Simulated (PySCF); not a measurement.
# C2H4O2Si: NMR shifts at several levels of theory, part 2 of 2

PySCF 2.14.0. Atoms count from 0. The steps go on from the part before.

**9. Shielding tensors: KT2/pcSseg-2**

What the job is given:

```
{"job": {"kind": "nmr", "xc": "KT2", "basis": "pcSseg-2", "pop": false}, "charge": 0, "multiplicity": 1}
O     -1.951078    -1.052592     0.875383
C     -1.480622    -0.540493    -0.108227
Si    -0.059930     0.769864     0.026899
C      1.563695    -0.284634     0.061269
O      2.201360    -0.496854    -0.937563
H     -1.831222    -0.849084    -1.132256
H     -0.030998     1.658654    -1.168390
H     -0.231535     1.516738     1.305068
H      1.878732    -0.736234     1.043323
```

Method: GIAO KT2/pcSseg-2 NMR shielding, non-relativistic, gas phase.

Log:

```text
coarse grid: 8448 points
cycle   1  E = -524.3808702559  dE =  6.372e-01  |g| = 1.168e+00  |ddm| = 2.167e+00
cycle   2  E = -521.6611429255  dE =  2.720e+00  |g| = 3.530e+00  |ddm| = 5.641e+00
cycle   3  E = -524.6372565142  dE = -2.976e+00  |g| = 1.715e-01  |ddm| = 5.289e+00
cycle   4  E = -524.6429854549  dE = -5.729e-03  |g| = 1.125e-01  |ddm| = 3.500e-01
cycle   5  E = -524.6464700564  dE = -3.485e-03  |g| = 2.253e-02  |ddm| = 1.357e-01
cycle   6  E = -524.6465912407  dE = -1.212e-04  |g| = 6.332e-03  |ddm| = 2.555e-02
cycle   7  E = -524.6465980041  dE = -6.763e-06  |g| = 4.299e-03  |ddm| = 8.476e-03
cycle   8  E = -524.6466023054  dE = -4.301e-06  |g| = 1.670e-03  |ddm| = 3.267e-03
final grid: 78248 points
cycle   9  E = -524.6755940720  dE = -2.916e-04  |g| = 1.621e-02  |ddm| = 6.271e-02
cycle  10  E = -524.6754863685  dE =  1.077e-04  |g| = 2.623e-02  |ddm| = 2.659e-02
cycle  11  E = -524.6756091670  dE = -1.228e-04  |g| = 1.179e-02  |ddm| = 2.128e-02
cycle  12  E = -524.6756354113  dE = -2.624e-05  |g| = 1.946e-03  |ddm| = 8.270e-03
cycle  13  E = -524.6756364093  dE = -9.980e-07  |g| = 3.333e-04  |ddm| = 2.040e-03
cycle  14  E = -524.6756364124  dE = -3.152e-09  |g| = 3.292e-04  |ddm| = 3.553e-04
cycle  15  E = -524.6756364336  dE = -2.121e-08  |g| = 5.153e-05  |ddm| = 2.102e-04
cycle  16  E = -524.6756364343  dE = -7.133e-10  |g| = 5.818e-06  |ddm| = 5.207e-05
converged SCF energy = -524.6756364343

GIAO shielding tensors (ppm)
atom      isotropic    diamagn.    paramagn.     s11        s22        s33       span
  0 O     -516.548     389.169    -905.717  -1431.199   -484.993    366.548   1797.747
  1 C      -41.936     250.410    -292.346   -133.664    -72.311     80.167    213.831
  2 Si     424.207     882.158    -457.951    394.544    427.551    450.527     55.984
  3 C      -41.455     250.414    -291.869   -132.470    -71.918     80.023    212.493
  4 O     -513.050     388.676    -901.726  -1418.859   -483.908    363.616   1782.475
  5 H       19.256      27.352      -8.097     15.251     19.378     23.138      7.886
  6 H       26.673      29.212      -2.539     24.614     25.587     29.819      5.205
  7 H       26.626      29.123      -2.497     24.519     25.676     29.684      5.165
  8 H       19.341      27.482      -8.142     15.351     19.443     23.228      7.877
```

It took 28 s on 1 thread of Arm Neoverse V1, shared host; peak memory 0.74 GiB.

Key values: δ C1 224.0, O0 839.2, Si2 -73.2, H5 11.88, H6 4.53 ppm (means over like atoms).

**10. NMR shieldings: KT3/pcSseg-2**

Settings changed since step 9:

```diff
@@ -1,2 +1,2 @@
-{"job": {"kind": "nmr", "xc": "KT2", "basis": "pcSseg-2", "pop": false}, "charge": 0, "multiplicity": 1}
+{"job": {"kind": "nmr", "xc": "KT3", "basis": "pcSseg-2", "pop": false}, "charge": 0, "multiplicity": 1}
 O     -1.951078    -1.052592     0.875383
```

With the program's defaults for keys left out, this is: GIAO KT3/pcSseg-2 NMR shielding, non-relativistic, gas phase.

Log:

```text
coarse grid: 8448 points
cycle   1  E = -523.8646462159  dE =  6.217e-01  |g| = 1.166e+00  |ddm| = 2.169e+00
cycle   2  E = -521.1276323216  dE =  2.737e+00  |g| = 3.541e+00  |ddm| = 6.443e+00
cycle   3  E = -524.1228750912  dE = -2.995e+00  |g| = 1.602e-01  |ddm| = 6.085e+00
cycle   4  E = -524.1279091898  dE = -5.034e-03  |g| = 1.087e-01  |ddm| = 3.248e-01
cycle   5  E = -524.1311269170  dE = -3.218e-03  |g| = 2.252e-02  |ddm| = 1.287e-01
cycle   6  E = -524.1312553727  dE = -1.285e-04  |g| = 7.556e-03  |ddm| = 2.985e-02
cycle   7  E = -524.1312691236  dE = -1.375e-05  |g| = 2.887e-03  |ddm| = 8.814e-03
cycle   8  E = -524.1312708562  dE = -1.733e-06  |g| = 1.588e-03  |ddm| = 2.845e-03
final grid: 78248 points
cycle   9  E = -524.1550629720  dE = -2.705e-04  |g| = 1.981e-02  |ddm| = 5.461e-02
cycle  10  E = -524.1546990713  dE =  3.639e-04  |g| = 4.636e-02  |ddm| = 3.810e-02
cycle  11  E = -524.1551049555  dE = -4.059e-04  |g| = 8.760e-03  |ddm| = 3.067e-02
cycle  12  E = -524.1551192579  dE = -1.430e-05  |g| = 1.732e-03  |ddm| = 5.168e-03
cycle  13  E = -524.1551200934  dE = -8.355e-07  |g| = 4.331e-04  |ddm| = 2.094e-03
cycle  14  E = -524.1551201183  dE = -2.497e-08  |g| = 2.990e-04  |ddm| = 5.376e-04
cycle  15  E = -524.1551201354  dE = -1.707e-08  |g| = 7.461e-05  |ddm| = 1.866e-04
cycle  16  E = -524.1551201370  dE = -1.577e-09  |g| = 1.315e-05  |ddm| = 7.416e-05
cycle  17  E = -524.1551201370  dE = -5.400e-11  |g| = 1.800e-06  |ddm| = 1.535e-05
converged SCF energy = -524.1551201370

GIAO shielding tensors (ppm)
atom      isotropic    diamagn.    paramagn.     s11        s22        s33       span
  0 O     -501.388     391.593    -892.982  -1391.541   -477.739    365.115   1756.656
  1 C      -40.933     250.024    -290.956   -133.179    -70.565     80.946    214.125
  2 Si     428.883     881.666    -452.784    398.054    429.947    458.647     60.593
  3 C      -40.452     249.999    -290.452   -131.973    -70.140     80.756    212.729
  4 O     -497.819     391.106    -888.925  -1379.186   -476.540    362.269   1741.455
  5 H       19.419      27.495      -8.076     15.383     19.688     23.186      7.803
  6 H       27.028      29.848      -2.820     24.967     25.986     30.131      5.163
  7 H       26.979      29.769      -2.790     24.864     26.082     29.991      5.128
  8 H       19.507      27.673      -8.166     15.492     19.752     23.277      7.785
```

Run time: 29 s. Hardware: 1 thread of Arm Neoverse V1, shared host; peak memory 0.74 GiB.

In short: δ C1 222.0, O0 823.4, Si2 -70.6, H5 11.89, H6 4.35 ppm (means over like atoms).

**11. NMR shieldings: B97-D/pcSseg-2**

Settings changed since step 10:

```diff
@@ -1,2 +1,2 @@
-{"job": {"kind": "nmr", "xc": "KT3", "basis": "pcSseg-2", "pop": false}, "charge": 0, "multiplicity": 1}
+{"job": {"kind": "nmr", "xc": "B97-D", "basis": "pcSseg-2", "pop": false}, "charge": 0, "multiplicity": 1}
 O     -1.951078    -1.052592     0.875383
```

Method: GIAO B97-D/pcSseg-2 NMR shielding, non-relativistic, gas phase.

Log:

```text
coarse grid: 8448 points
cycle   1  E = -518.2017593897  dE =  6.008e-01  |g| = 1.150e+00  |ddm| = 2.219e+00
cycle   2  E = -515.5123875248  dE =  2.689e+00  |g| = 3.542e+00  |ddm| = 5.717e+00
cycle   3  E = -518.4496377588  dE = -2.937e+00  |g| = 1.569e-01  |ddm| = 5.350e+00
cycle   4  E = -518.4544775973  dE = -4.840e-03  |g| = 1.054e-01  |ddm| = 2.871e-01
cycle   5  E = -518.4573558334  dE = -2.878e-03  |g| = 2.540e-02  |ddm| = 1.096e-01
cycle   6  E = -518.4575190489  dE = -1.632e-04  |g| = 9.274e-03  |ddm| = 3.444e-02
cycle   7  E = -518.4575360317  dE = -1.698e-05  |g| = 5.393e-03  |ddm| = 1.193e-02
cycle   8  E = -518.4575407280  dE = -4.696e-06  |g| = 2.814e-03  |ddm| = 5.229e-03
final grid: 78248 points
cycle   9  E = -518.4604263878  dE = -8.079e-05  |g| = 1.227e-02  |ddm| = 3.331e-02
cycle  10  E = -518.4602364294  dE =  1.900e-04  |g| = 3.296e-02  |ddm| = 2.174e-02
cycle  11  E = -518.4604492490  dE = -2.128e-04  |g| = 4.033e-03  |ddm| = 1.823e-02
cycle  12  E = -518.4604519498  dE = -2.701e-06  |g| = 1.152e-03  |ddm| = 3.992e-03
cycle  13  E = -518.4604522724  dE = -3.226e-07  |g| = 4.797e-04  |ddm| = 1.214e-03
cycle  14  E = -518.4604523170  dE = -4.458e-08  |g| = 1.309e-04  |ddm| = 3.874e-04
cycle  15  E = -518.4604523195  dE = -2.568e-09  |g| = 5.529e-05  |ddm| = 1.042e-04
cycle  16  E = -518.4604523205  dE = -9.379e-10  |g| = 6.043e-06  |ddm| = 5.661e-05
converged SCF energy = -518.4604523205

GIAO shielding tensors (ppm)
atom      isotropic    diamagn.    paramagn.     s11        s22        s33       span
  0 O     -537.430     392.267    -929.697  -1488.785   -493.160    369.653   1858.439
  1 C      -54.428     250.528    -304.956   -157.344    -84.103     78.163    235.507
  2 Si     408.767     880.441    -471.674    376.270    410.970    439.060     62.791
  3 C      -53.883     250.514    -304.397   -155.895    -83.733     77.981    233.876
  4 O     -533.800     391.774    -925.574  -1476.152   -492.085    366.836   1842.988
  5 H       19.167      27.829      -8.662     14.566     19.734     23.201      8.635
  6 H       26.993      29.818      -2.826     24.937     26.025     30.016      5.079
  7 H       26.945      29.739      -2.794     24.828     26.136     29.872      5.044
  8 H       19.257      27.994      -8.736     14.682     19.795     23.295      8.612
```

Run time: 28 s. Hardware: 1 thread of Arm Neoverse V1, shared host; peak memory 0.74 GiB.

In short: δ C1 233.2, O0 860.8, Si2 -72.2, H5 12.18, H6 4.43 ppm (means over like atoms).

**12. Shielding tensors: B3LYP/pcSseg-2**

Settings changed since step 11:

```diff
@@ -1,2 +1,2 @@
-{"job": {"kind": "nmr", "xc": "B97-D", "basis": "pcSseg-2", "pop": false}, "charge": 0, "multiplicity": 1}
+{"job": {"kind": "nmr", "xc": "B3LYP", "basis": "pcSseg-2", "pop": false}, "charge": 0, "multiplicity": 1}
 O     -1.951078    -1.052592     0.875383
```

Method: GIAO B3LYP/pcSseg-2 NMR shielding, non-relativistic, gas phase.

Log:

```text
coarse grid: 8448 points
cycle   1  E = -518.4090716980  dE =  5.934e-01  |g| = 1.089e+00  |ddm| = 2.185e+00
cycle   2  E = -517.1321928176  dE =  1.277e+00  |g| = 2.707e+00  |ddm| = 2.863e+00
cycle   3  E = -518.6361073578  dE = -1.504e+00  |g| = 8.201e-02  |ddm| = 2.411e+00
cycle   4  E = -518.6372566960  dE = -1.149e-03  |g| = 5.332e-02  |ddm| = 1.006e-01
cycle   5  E = -518.6379068110  dE = -6.501e-04  |g| = 1.465e-02  |ddm| = 4.355e-02
cycle   6  E = -518.6379525196  dE = -4.571e-05  |g| = 5.473e-03  |ddm| = 1.388e-02
cycle   7  E = -518.6379567746  dE = -4.255e-06  |g| = 2.785e-03  |ddm| = 3.866e-03
final grid: 78248 points
cycle   8  E = -518.6386918302  dE = -1.543e-05  |g| = 7.856e-03  |ddm| = 1.965e-02
cycle   9  E = -518.6386432029  dE =  4.863e-05  |g| = 1.798e-02  |ddm| = 1.176e-02
cycle  10  E = -518.6387031626  dE = -5.996e-05  |g| = 9.458e-04  |ddm| = 8.653e-03
cycle  11  E = -518.6387033511  dE = -1.885e-07  |g| = 1.638e-04  |ddm| = 8.861e-04
cycle  12  E = -518.6387033571  dE = -6.010e-09  |g| = 3.964e-05  |ddm| = 1.490e-04
cycle  13  E = -518.6387033573  dE = -2.324e-10  |g| = 8.735e-06  |ddm| = 3.772e-05
converged SCF energy = -518.6387033573

GIAO shielding tensors (ppm)
atom      isotropic    diamagn.    paramagn.     s11        s22        s33       span
  0 O     -600.981     391.546    -992.527  -1641.536   -550.211    388.803   2030.339
  1 C      -64.983     249.474    -314.457   -178.934    -99.035     83.019    261.953
  2 Si     397.898     878.732    -480.834    361.543    390.066    442.086     80.543
  3 C      -64.234     249.500    -313.734   -176.983    -98.491     82.772    259.755
  4 O     -597.000     391.095    -988.094  -1629.073   -548.493    386.567   2015.641
  5 H       19.253      28.069      -8.816     14.361     19.994     23.404      9.044
  6 H       27.028      29.350      -2.322     24.838     26.038     30.209      5.371
  7 H       27.000      29.279      -2.278     24.714     26.200     30.087      5.374
  8 H       19.340      28.210      -8.870     14.479     20.049     23.492      9.013
```

It took 18 s on 1 thread of Arm Neoverse V1, shared host; peak memory 1 GiB.

In short: δ C1 243.8, O0 924.8, Si2 -73.3, H5 12.09, H6 4.37 ppm (means over like atoms).

**13. Run by run: NMR shifts**

Shifts (ppm), means over like atoms, with basis size and wall time:

| run | C1 | H5 | H6 | O0 | Si2 | functions | time |
| --- | --- | --- | --- | --- | --- | --- | --- |
| HF/pcSseg-2 | 237.5 | 11.30 | 4.19 | 935.6 | -63.1 | 243 | 11 s |
| LDA/pcSseg-2 | 254.2 | 12.55 | 4.86 | 957.6 | -74.0 | 243 | 24 s |
| PBE/pcSseg-2 | 241.6 | 12.40 | 4.62 | 909.0 | -74.3 | 243 | 28 s |
| BLYP/pcSseg-2 | 241.4 | 12.31 | 4.48 | 902.6 | -77.0 | 243 | 28 s |
| BP86/pcSseg-2 | 240.3 | 12.33 | 4.61 | 898.5 | -75.0 | 243 | 28 s |
| OPBE/pcSseg-2 | 231.8 | 12.34 | 4.58 | 864.0 | -68.7 | 243 | 29 s |
| KT2/pcSseg-2 | 224.0 | 11.88 | 4.53 | 839.2 | -73.2 | 243 | 28 s |
| KT3/pcSseg-2 | 222.0 | 11.89 | 4.35 | 823.4 | -70.6 | 243 | 29 s |
| B97-D/pcSseg-2 | 233.2 | 12.18 | 4.43 | 860.8 | -72.2 | 243 | 28 s |
| B3LYP/pcSseg-2 | 243.8 | 12.09 | 4.37 | 924.8 | -73.3 | 243 | 18 s |

**14. Summary of results**

This closing draws on all 2 parts.

```
                                                             quantity                 value
                                                          point group                    C1
                                 rotational constants (main isotopes)  8.17, 2.15, 1.91 GHz
13C shifts against TMS (HF/pcSseg-2, means over atoms taken as alike)             237.5 ppm
 1H shifts against TMS (HF/pcSseg-2, means over atoms taken as alike)       11.30, 4.19 ppm
17O shifts against H2O (HF/pcSseg-2, means over atoms taken as alike)             935.6 ppm
                                29Si shifts against TMS (HF/pcSseg-2)             -63.1 ppm
                                             range of the shift of O0    823.4 to 957.6 ppm
```

What this shows: Single values in the summary come from the first run of each kind that ended normally (HF/pcSseg-2), which need not be the best level. Over 10 steps the energy fell by 0.067 eV; of the close pairs, Si2–H6 changed most, 1.448 to 1.490 Å. No frequency check was run at this level, so the end point may be a saddle. At HF/pcSseg-2: Shielding is most anisotropic at O0, O4 (span 2085 ppm, paramagnetic term -1001 ppm). In ppm, O0 (with its like atoms) moves most: its shift spreads over 134.2 ppm, from 823.4 (KT3/pcSseg-2) to 957.6 (LDA/pcSseg-2).
